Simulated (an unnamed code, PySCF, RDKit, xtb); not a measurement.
# Isomers of TiN3H6F, a sample narrowed down, part 2 of 2

A sample of isomers of TiN3H6F is drawn. Aim: find which of them has the lowest free energy at 298.15 K, then its properties. The sample is small against all isomers, and the most stable one of this formula need not be in it. One structure proposed beforehand is put among the starts (marked given), to see whether the search confirms or beats it.

xtb, the unnamed code and PySCF; isolated molecules. Earlier steps stand in the parts before.

### 11 c210 at CCSD(T)/def2-SVP

Input file input.yaml:

```yaml
crystal:
  periodic: [false, false, false]
  atoms:
    - {symbol: F, position_ang: [-0.438999, -1.316780, 2.247694]}
    - {symbol: "N", position_ang: [-1.772682, -0.044613, -0.036426]}
    - {symbol: N, position_ang: [1.344722, 0.413175, 0.497587]}
    - {symbol: N, position_ang: [0.951987, 0.645844, -0.813860]}
    - {symbol: Ti, position_ang: [-0.154144, -0.677747, 0.637220]}
    - {symbol: H, position_ang: [-1.919806, 0.578028, -0.824217]}
    - {symbol: H, position_ang: [-2.667359, -0.324857, 0.361440]}
    - {symbol: H, position_ang: [0.245899, -2.029200, -0.316066]}
    - {symbol: H, position_ang: [2.212255, 0.831238, 0.826572]}
    - {symbol: H, position_ang: [0.697890, 1.610756, -1.029805]}
    - {symbol: H, position_ang: [1.565738, 0.257158, -1.529539]}
basis:
  gaussian: {orbitals: def2-SVP}
total_charge: 0
magnetization: {spin_polarized: false}
correlation: {method: ccsd_t, frozen_orbitals: {Ti: 5, H: 0, F: 1, "N": 1}}
```

Run with:

```console
$ dft run input.yaml --threads 2 --pin off --max-ram 5220MiB --events-out events.jsonl --progress --plain --runs-dir runs
```

The log of the run, cut to the lines that bear on the results:

```text
Warning: RAYON_NUM_THREADS=2 ignored (pool sized by the plan → 2); use --threads N
Functional definition: HF
  name "HF"
[...]
1220 factors; integrals over basis functions are off by at most 1.2e-3 eV
[...]
mean field -30324.89321560 eV, -1114.4192707223 hartree, gradient 2.6e-6 eV, S^2 0.000000; 0 other end points of the search recorded, 0 dependent functions left out
9 core orbitals not correlated: weight in the atoms' cores, before any rotation towards them, 1.000 or more for the frozen orbitals, at most 0.000 for the correlated occupied ones
reference -30324.89321560 eV, -1114.4192707223 hartree; 20, 20 occupied and 88, 88 virtual orbitals, 1220 factors
second order -27.88185739 eV of doubles, -0.00000000 eV of singles
cycle   1  -27.53059576 eV  change    3.5e-1 eV  update   2.1e-1
[...]
cycle  12  -28.68337094 eV  change    1.0e-5 eV  update   2.0e-5
perturbative correction -1.12233720 eV, -0.0412451312 hartree
Total energy: -30354.69892374 eV, -1115.5146102934 hartree
```

Run time: 43 s. Hardware: 2 threads of Arm Neoverse N1, shared host; peak memory 0.73 GiB.

### 12 The ranking

Energies in kcal/mol from c792; G adds the thermal terms to the CCSD(T)/def2-SVP + MP2/def2-TZVPP - MP2/def2-SVP energy. The columns left of the relaxed level are at the tight-binding geometries.

| label | SMILES | spin | HF/STO-3G | r2SCAN-D4/def2-SVP | PBE0-D4/def2-SVP | HF/def2-SVP | MP2/def2-SVP | CCSD(T)/def2-SVP + MP2/def2-TZVPP - MP2/def2-SVP | G | share at equilibrium | T1 |
| --- | --- | --- | --- | --- | --- | --- | --- | --- | --- | --- | --- |
| c792 | [NH2][Ti]([NH2])([NH2])[F] | singlet | 0.0 | 0.0 | 0.0 | 0.0 | 0.0 | 0.0 | 0.0 | 100.0 % | 0.021 |
| c210 | [NH2][TiH]1([F])[NH][NH2]1 ‡ | singlet | 48.5 | 58.2 | 50.9 | 53.6 | 53.1 | 55.1 | 56.2 | < 0.1 % | 0.021 |
| c357 | [NH2][Ti]([NH2])([NH2])[F] | triplet | 125.9 | 72.9 | 59.1 | 23.0 | 75.7 | 65.7 | 65.6 | < 0.1 % | 0.026 |

‡ marks the bonded skeleton alone, with all bonds drawn single: no Lewis structure was assigned that passes a check against the bond lengths.

Lowest found: c792, `[NH2][Ti]([NH2])([NH2])[F]`, a singlet. Bond lengths: F1–Ti5 1.768 Å, N2–Ti5 1.867 Å, N3–Ti5 1.867 Å, N4–Ti5 1.867 Å, N2–H6 1.018 Å, N2–H7 1.015 Å, N3–H8 1.018 Å, N3–H9 1.015 Å, N4–H10 1.018 Å, N4–H11 1.015 Å. Some angles: F1–Ti5–N2 111.6°, F1–Ti5–N3 111.6°, F1–Ti5–N4 111.6°, N2–Ti5–N3 107.3°, N2–Ti5–N4 107.3°, N3–Ti5–N4 107.3°, Ti5–N2–H6 123.1°, Ti5–N2–H7 126.0°, Ti5–N3–H8 123.2°, Ti5–N3–H9 126.0°.

```xyz
11

F     1.0996    1.8290    0.5420
N    -1.6657    0.7430    0.0829
N     0.5164   -1.0709    1.0770
N     0.5832   -0.0475   -1.7494
Ti    0.1718    0.4216    0.0100
H    -2.1098    1.2660    0.8346
H    -2.3339    0.5608   -0.6596
H     1.4421   -1.2995    1.4328
H    -0.1808   -1.6760    1.4997
H     0.7453    0.6372   -2.4848
H     0.8165   -0.9787   -2.0800
```

### 13 Density, orbitals and dipole (PBE0/def2-TZVPD)

Input file input.yaml:

```yaml
basis:
  gaussian: {orbitals: def2-TZVPD}
crystal:
  periodic: [false, false, false]
  atoms:
    - {symbol: F, position_ang: [1.099580, 1.829042, 0.542040]}
    - {symbol: N, position_ang: [-1.665748, 0.742965, 0.082907]}
    - {symbol: "N", position_ang: [0.516371, -1.070936, 1.076998]}
    - {symbol: N, position_ang: [0.583220, -0.047456, -1.749441]}
    - {symbol: Ti, position_ang: [0.171762, 0.421633, 0.010016]}
    - {symbol: H, position_ang: [-2.109819, 1.266022, 0.834613]}
    - {symbol: H, position_ang: [-2.333864, 0.560814, -0.659575]}
    - {symbol: H, position_ang: [1.442097, -1.299536, 1.432805]}
    - {symbol: H, position_ang: [-0.180845, -1.675962, 1.499712]}
    - {symbol: H, position_ang: [0.745271, 0.637216, -2.484832]}
    - {symbol: H, position_ang: [0.816463, -0.978682, -2.079990]}
hamiltonian: {xc: {name: PBE0}}
output: {forces: true, orbitals: {seedname: orbitals}}
```

Run with:

```console
$ dft run input.yaml --threads 2 --pin off --max-ram 5220MiB --events-out events.jsonl --progress --plain --runs-dir runs
```

The log of the run, cut to the lines that bear on the results:

```text
Warning: RAYON_NUM_THREADS=2 ignored (pool sized by the plan → 2); use --threads N
[... 2 set-up lines as earlier in the session ...]
[...]
1530 factors; their error is unknown
[...]
mean field -30394.60836908 eV, -1116.9812553582 hartree, gradient 4.2e-5 eV, S^2 0.000000; 0 other end points of the search recorded, 0 dependent functions left out
[...]
reference -30394.60842414 eV, -1116.9812573817 hartree; 29, 29 occupied and 224, 224 virtual orbitals, 1530 factors
Total energy: -30394.60842414 eV, -1116.9812573817 hartree
Atom 0 at     1.099580     1.829042     0.542040 Å, force     0.251125     0.381036     0.144060 eV/Å
Atom 1 at    -1.665748     0.742965     0.082907 Å, force    -0.661693     0.149319     0.010557 eV/Å
Atom 2 at     0.516371    -1.070936     1.076998 Å, force     0.121497    -0.520453     0.417305 eV/Å
Atom 3 at     0.583220    -0.047456    -1.749441 Å, force     0.184911    -0.166470    -0.630512 eV/Å
Atom 4 at     0.171762     0.421633     0.010016 Å, force    -0.006248    -0.010009    -0.003636 eV/Å
Atom 5 at    -2.109819     1.266022     0.834613 Å, force     0.083772    -0.127386    -0.192444 eV/Å
Atom 6 at    -2.333864     0.560814    -0.659575 Å, force     0.154358     0.054998     0.200129 eV/Å
Atom 7 at     1.442097    -1.299536     1.432805 Å, force    -0.231709     0.034834    -0.072970 eV/Å
Atom 8 at    -0.180845    -1.675962     1.499712 Å, force     0.192542     0.142840    -0.096862 eV/Å
Atom 9 at     0.745271     0.637216    -2.484832 Å, force    -0.032997    -0.183014     0.160081 eV/Å
Atom 10 at     0.816463    -0.978682    -2.079990 Å, force    -0.055559     0.244304     0.064291 eV/Å
Dipole moment:    -0.226388    -0.343286    -0.129449 e Å
```

It took 20 s on 2 threads of Arm Neoverse N1, shared host; peak memory 0.82 GiB.

### 14 Electronic excitations (TD-PBE0/def2-SVPD)

An in-house driver calls PySCF's response routines at TD-PBE0/def2-SVPD; it has no typed input.

The log of the run:

```text
coarse grid: 42944 points
cycle   1  E = -1116.3551238381  dE = -8.005e-03  |g| = 1.036e+00  |ddm| = 3.949e+00
cycle   2  E = -1114.2018758719  dE =  2.153e+00  |g| = 3.796e+00  |ddm| = 2.831e+00
cycle   3  E = -1116.4981631545  dE = -2.296e+00  |g| = 5.802e-01  |ddm| = 2.252e+00
cycle   4  E = -1116.5693876568  dE = -7.122e-02  |g| = 2.177e-01  |ddm| = 9.023e-01
cycle   5  E = -1116.5805926720  dE = -1.121e-02  |g| = 3.914e-02  |ddm| = 2.106e-01
cycle   6  E = -1116.5808887870  dE = -2.961e-04  |g| = 6.576e-03  |ddm| = 3.085e-02
cycle   7  E = -1116.5808978649  dE = -9.078e-06  |g| = 9.597e-04  |ddm| = 6.890e-03
final grid: 90072 points
cycle   8  E = -1116.5809383794  dE = -1.910e-07  |g| = 9.340e-04  |ddm| = 3.894e-03
cycle   9  E = -1116.5809377381  dE =  6.414e-07  |g| = 1.872e-03  |ddm| = 3.553e-03
cycle  10  E = -1116.5809385616  dE = -8.235e-07  |g| = 4.896e-04  |ddm| = 2.226e-03
cycle  11  E = -1116.5809386112  dE = -4.960e-08  |g| = 7.928e-05  |ddm| = 3.920e-04
cycle  12  E = -1116.5809386124  dE = -1.260e-09  |g| = 3.306e-05  |ddm| = 9.097e-05
cycle  13  E = -1116.5809386127  dE = -2.055e-10  |g| = 1.448e-05  |ddm| = 3.058e-05
converged SCF energy = -1116.5809386127

Static polarisability (au): isotropic 64.989, principal 56.042 69.458 69.466

Singlet excitations
state   eV       nm        f      main configurations
  1   4.5615    271.8   0.00913   H->L 0.86
  2   4.5645    271.6   0.00916   H->L+1 0.85
  3   4.8128    257.6   0.00184   H-1->L+1 0.45, H-2->L 0.45
  4   5.1276    241.8   0.04937   H-1->L 0.31, H-2->L+1 0.29, H-2->L 0.12
  5   5.1287    241.7   0.04946   H-1->L+1 0.30, H-2->L 0.30, H-1->L 0.12
  6   5.2574    235.8   0.00178   H-2->L+1 0.36, H-1->L 0.34, H->L+3 0.14
  7   5.9037    210.0   0.00300   H->L+4 0.75, H-1->L+3 0.10, H->L+5 0.08
  8   5.9049    210.0   0.00303   H->L+5 0.75, H-2->L+3 0.10, H->L+4 0.08

Triplet excitations (Tamm-Dancoff, eV): 4.1743 4.1752 4.2379
```

The roots found:

```
excited state  energy (eV)  strength
            1        4.561    0.0091
            2        4.564    0.0092
            3        4.813    0.0018
            4        5.128    0.0494
            5        5.129    0.0495
            6        5.257    0.0018
            7        5.904    0.0030
            8        5.905    0.0030
```

### 15 NMR shieldings (GIAO PBE0/pcSseg-1)

An in-house driver calls PySCF's response routines at GIAO PBE0/pcSseg-1; it has no typed input.

The log of the run:

```text
coarse grid: 42944 points
cycle   1  E = -1116.4956971160  dE =  2.899e-02  |g| = 1.125e+00  |ddm| = 3.299e+00
cycle   2  E = -1113.4829267337  dE =  3.013e+00  |g| = 4.796e+00  |ddm| = 2.177e+00
cycle   3  E = -1116.6606818302  dE = -3.178e+00  |g| = 6.212e-01  |ddm| = 1.755e+00
cycle   4  E = -1116.7271114946  dE = -6.643e-02  |g| = 2.211e-01  |ddm| = 4.955e-01
cycle   5  E = -1116.7361218894  dE = -9.010e-03  |g| = 5.458e-02  |ddm| = 1.268e-01
cycle   6  E = -1116.7366340912  dE = -5.122e-04  |g| = 5.865e-03  |ddm| = 2.956e-02
cycle   7  E = -1116.7366410738  dE = -6.983e-06  |g| = 7.905e-04  |ddm| = 4.114e-03
final grid: 90072 points
cycle   8  E = -1116.7366459575  dE = -8.298e-08  |g| = 1.016e-03  |ddm| = 1.362e-03
cycle   9  E = -1116.7366455345  dE =  4.230e-07  |g| = 1.841e-03  |ddm| = 1.499e-03
cycle  10  E = -1116.7366461437  dE = -6.092e-07  |g| = 2.483e-04  |ddm| = 1.002e-03
cycle  11  E = -1116.7366461515  dE = -7.746e-09  |g| = 1.338e-04  |ddm| = 1.974e-04
cycle  12  E = -1116.7366461551  dE = -3.623e-09  |g| = 2.660e-05  |ddm| = 7.845e-05
cycle  13  E = -1116.7366461552  dE = -1.405e-10  |g| = 9.874e-06  |ddm| = 1.830e-05
converged SCF energy = -1116.7366461552

GIAO shielding tensors (ppm)
atom      isotropic    diamagn.    paramagn.     s11        s22        s33       span
  0 F      -43.735     479.297    -523.032   -240.696   -239.963    349.453    590.149
  1 N       57.739     321.799    -264.060   -242.222    175.262    240.176    482.397
  2 N       57.666     321.904    -264.238   -242.436    175.255    240.180    482.616
  3 N       57.685     321.865    -264.180   -242.415    175.314    240.156    482.571
  4 Ti    -502.287    1602.939   -2105.226   -642.716   -432.388   -431.755    210.961
  5 H       25.037      30.832      -5.795     18.971     27.632     28.508      9.537
  6 H       24.680      31.046      -6.366     18.340     26.438     29.262     10.922
  7 H       25.034      30.984      -5.949     18.962     27.632     28.509      9.547
  8 H       24.674      31.274      -6.599     18.332     26.438     29.252     10.920
  9 H       25.035      30.715      -5.680     18.963     27.631     28.511      9.549
 10 H       24.676      31.197      -6.522     18.332     26.436     29.258     10.926
```

Isotropic shieldings (absolute, not shifts):

```
atoms  shielding (ppm)
   F1            -43.7
   N2             57.7
   N3             57.7
   N4             57.7
  Ti5           -502.3
   H6            25.04
   H7            24.68
   H8            25.03
   H9            24.67
  H10            25.04
  H11            24.68
```

### 16 The cation at the same geometry (PBE0/def2-TZVPD)

Input file input.yaml:

```yaml
crystal:
  periodic: [false, false, false]
  atoms:
    - {symbol: F, position_ang: [1.099580, 1.829042, 0.542040]}
    - {symbol: N, position_ang: [-1.665748, 0.742965, 0.082907]}
    - {symbol: N, position_ang: [0.516371, -1.070936, 1.076998]}
    - {symbol: "N", position_ang: [0.583220, -0.047456, -1.749441]}
    - {symbol: Ti, position_ang: [0.171762, 0.421633, 0.010016]}
    - {symbol: H, position_ang: [-2.109819, 1.266022, 0.834613]}
    - {symbol: H, position_ang: [-2.333864, 0.560814, -0.659575]}
    - {symbol: H, position_ang: [1.442097, -1.299536, 1.432805]}
    - {symbol: H, position_ang: [-0.180845, -1.675962, 1.499712]}
    - {symbol: H, position_ang: [0.745271, 0.637216, -2.484832]}
    - {symbol: H, position_ang: [0.816463, -0.978682, -2.079990]}
basis:
  gaussian: {orbitals: def2-TZVPD}
total_charge: 1
magnetization: {spin_polarized: true, initial_magnetization: 1}
hamiltonian: {xc: {name: PBE0}}
```

Run with:

```console
$ dft run input.yaml --threads 2 --pin off --max-ram 5220MiB --events-out events.jsonl --progress --plain --runs-dir runs
```

The log of the run:

```text
Warning: RAYON_NUM_THREADS=2 ignored (pool sized by the plan → 2); use --threads N
[... 2 set-up lines as earlier in the session ...]
  parameter a = 0.25
  parameter kappa = 0.804
  parameter beta = 0.06672455060314922
  exchange = (1 - a)*pbe_x(kappa = kappa, mu = beta*pi^2/3) + a*exact_x
  correlation = pbe_c(beta = beta)
1530 factors; their error is unknown
mean field evaluation 1: about -30361.3400 eV, gradient 8.4e1 eV
mean field evaluation 2: about -30162.4782 eV, gradient 2.9e2 eV
mean field evaluation 4: about -30383.4551 eV, gradient 2.4e1 eV
mean field evaluation 8: about -30385.3746 eV, gradient 2.9e-1 eV
mean field evaluation 16: about -30385.4957 eV, gradient 6.7e-3 eV
mean field evaluation 32: about -30384.9701 eV, gradient 4.4e0 eV
mean field -30385.49572584 eV, -1116.6463718957 hartree, gradient 2.0e-5 eV, S^2 0.811834; 4 other end points of the search recorded, 0 dependent functions left out
reference -30385.49577213 eV, -1116.6463735971 hartree; 29, 28 occupied and 224, 225 virtual orbitals, 1530 factors
Total energy: -30385.49577213 eV, -1116.6463735971 hartree
```

It took 54 s on 2 threads of Arm Neoverse N1, shared host; peak memory 0.99 GiB.

Difference from the parent: 9.11 eV.

### 17 The anion at the same geometry (PBE0/def2-TZVPD)

input.yaml: that of step 16 with these lines changed.

```diff
@@ -15,5 +15,11 @@
 basis:
-  gaussian: {orbitals: def2-TZVPD}
-total_charge: 1
-magnetization: {spin_polarized: true, initial_magnetization: 1}
-hamiltonian: {xc: {name: PBE0}}
+  gaussian:
+    orbitals: def2-TZVPD
+total_charge: -1
+magnetization:
+  spin_polarized: true
+  initial_magnetization: 1
+hamiltonian:
+  xc: {name: PBE0}
+scf:
+  lower_state_search: off
```

Run with:

```console
$ dft run input.yaml --threads 2 --pin off --max-ram 5220MiB --events-out events.jsonl --progress --plain --runs-dir runs
```

The log of the run, cut to the lines that bear on the results:

```text
Warning: RAYON_NUM_THREADS=2 ignored (pool sized by the plan → 2); use --threads N
[... 2 set-up lines as earlier in the session ...]
[...]
1530 factors; their error is unknown
[...]
mean field -30393.95849372 eV, -1116.9573728792 hartree, gradient 2.4e-6 eV, S^2 0.757482; 0 other end points of the search recorded, 0 dependent functions left out
reference -30393.95854090 eV, -1116.9573746129 hartree; 30, 29 occupied and 223, 224 virtual orbitals, 1530 factors
Total energy: -30393.95854090 eV, -1116.9573746129 hartree
Checks for a lower state left out: stability, starts, cluster_reference, orbital_swaps, neighbouring_geometries, increment
```

Run time: 36 s. Hardware: 2 threads of Arm Neoverse N1, shared host; peak memory 0.96 GiB.

Parent less the species with the added electron: -0.65 eV. The extra electron isn't bound at this geometry, so the number measures the basis, not the molecule.

### 18 The triplet at the same geometry (PBE0/def2-TZVPD)

Input file input.yaml:

```yaml
crystal:
  periodic: [false, false, false]
  atoms:
    - {symbol: F, position_ang: [1.099580, 1.829042, 0.542040]}
    - {symbol: "N", position_ang: [-1.665748, 0.742965, 0.082907]}
    - {symbol: "N", position_ang: [0.516371, -1.070936, 1.076998]}
    - {symbol: N, position_ang: [0.583220, -0.047456, -1.749441]}
    - {symbol: Ti, position_ang: [0.171762, 0.421633, 0.010016]}
    - {symbol: H, position_ang: [-2.109819, 1.266022, 0.834613]}
    - {symbol: H, position_ang: [-2.333864, 0.560814, -0.659575]}
    - {symbol: H, position_ang: [1.442097, -1.299536, 1.432805]}
    - {symbol: H, position_ang: [-0.180845, -1.675962, 1.499712]}
    - {symbol: H, position_ang: [0.745271, 0.637216, -2.484832]}
    - {symbol: H, position_ang: [0.816463, -0.978682, -2.079990]}
basis:
  gaussian:
    orbitals: def2-TZVPD
magnetization:
  spin_polarized: true
  initial_magnetization: 2
hamiltonian:
  xc: {name: PBE0}
```

Run with:

```console
$ dft run input.yaml --threads 2 --pin off --max-ram 5220MiB --events-out events.jsonl --progress --plain --runs-dir runs
```

The log of the run, cut to the lines that bear on the results:

```text
Warning: RAYON_NUM_THREADS=2 ignored (pool sized by the plan → 2); use --threads N
[... 7 set-up lines as earlier in the session ...]
1530 factors; their error is unknown
mean field evaluation 1: about -30375.3066 eV, gradient 6.4e1 eV
mean field evaluation 2: about -30357.8923 eV, gradient 8.8e1 eV
mean field evaluation 4: about -30389.9430 eV, gradient 1.0e1 eV
mean field evaluation 8: about -30390.3687 eV, gradient 4.4e-1 eV
mean field evaluation 16: about -30390.4947 eV, gradient 2.3e-2 eV
mean field evaluation 32: about -30390.4957 eV, gradient 5.3e-5 eV
mean field evaluation 64: about -30390.4934 eV, gradient 5.2e-2 eV
mean field -30390.49571011 eV, -1116.8301179286 hartree, gradient 9.8e-6 eV, S^2 2.013429; 6 other end points of the search recorded, 0 dependent functions left out
reference -30390.49576938 eV, -1116.8301201067 hartree; 30, 28 occupied and 223, 225 virtual orbitals, 1530 factors
Total energy: -30390.49576938 eV, -1116.8301201067 hartree
```

Run time: 4.5 min. Hardware: 2 threads of Arm Neoverse N1, shared host; peak memory 1.4 GiB.

It lies 4.11 eV above the singlet.

### 19 Outcome

The summary covers parts 1 to 2.

| quantity | value |
| --- | --- |
| lowest structure found | [NH2][Ti]([NH2])([NH2])[F], singlet |
| next finalist | [NH2][TiH]1([F])[NH][NH2]1 ‡, singlet, 56.2 kcal/mol higher in G |
| share at equilibrium, among the finalists | 100.0 % |
| funnel | 8 starts, 5 minima at GFN2-xTB, 7 screening runs, 3 relaxed, 3 ranked |
| dipole moment (PBE0/def2-TZVPD) | 2.07 D |
| HOMO energy (PBE0/def2-TZVPD) | -7.26 eV |
| LUMO energy (PBE0/def2-TZVPD) | -0.95 eV |
| HOMO–LUMO gap (PBE0/def2-TZVPD) | 6.31 eV |
| lowest excitation (TD-PBE0/def2-SVPD) | 4.56 eV (f = 0.009) |
| lowest triplet excitation, same level, Tamm-Dancoff | 4.17 eV |
| vertical ionisation energy | 9.11 eV |
| vertical electron affinity | -0.65 eV (unbound: the value depends on the basis) |
| vertical triplet less singlet | +4.11 eV |

In words: `[NH2][Ti]([NH2])([NH2])[F]` comes out lowest. The margin of 56.2 kcal/mol over the next finalist is beyond the usual error of the last level; it says nothing of structures that weren't ranked. HF/STO-3G, r2SCAN-D4/def2-SVP, PBE0-D4/def2-SVP, HF/def2-SVP and MP2/def2-SVP already put its bonding pattern lowest among the structures in one piece. A large T1 diagnostic among the finalists warns that one reference determinant may not suffice. It concerns: the winner; the finalist [NH2][TiH]1([F])[NH][NH2]1 ‡ (singlet). The structure proposed beforehand is the winner. The search is not exhaustive (a finite list of starts, one conformer a finalist), so a lower isomer can't be ruled out. Only 1 drawn pattern was tried, so whole families of isomers are missing, and the result ranks this sample alone.

‡ marks the bonded skeleton alone, with all bonds drawn single: no Lewis structure was assigned that passes a check against the bond lengths.
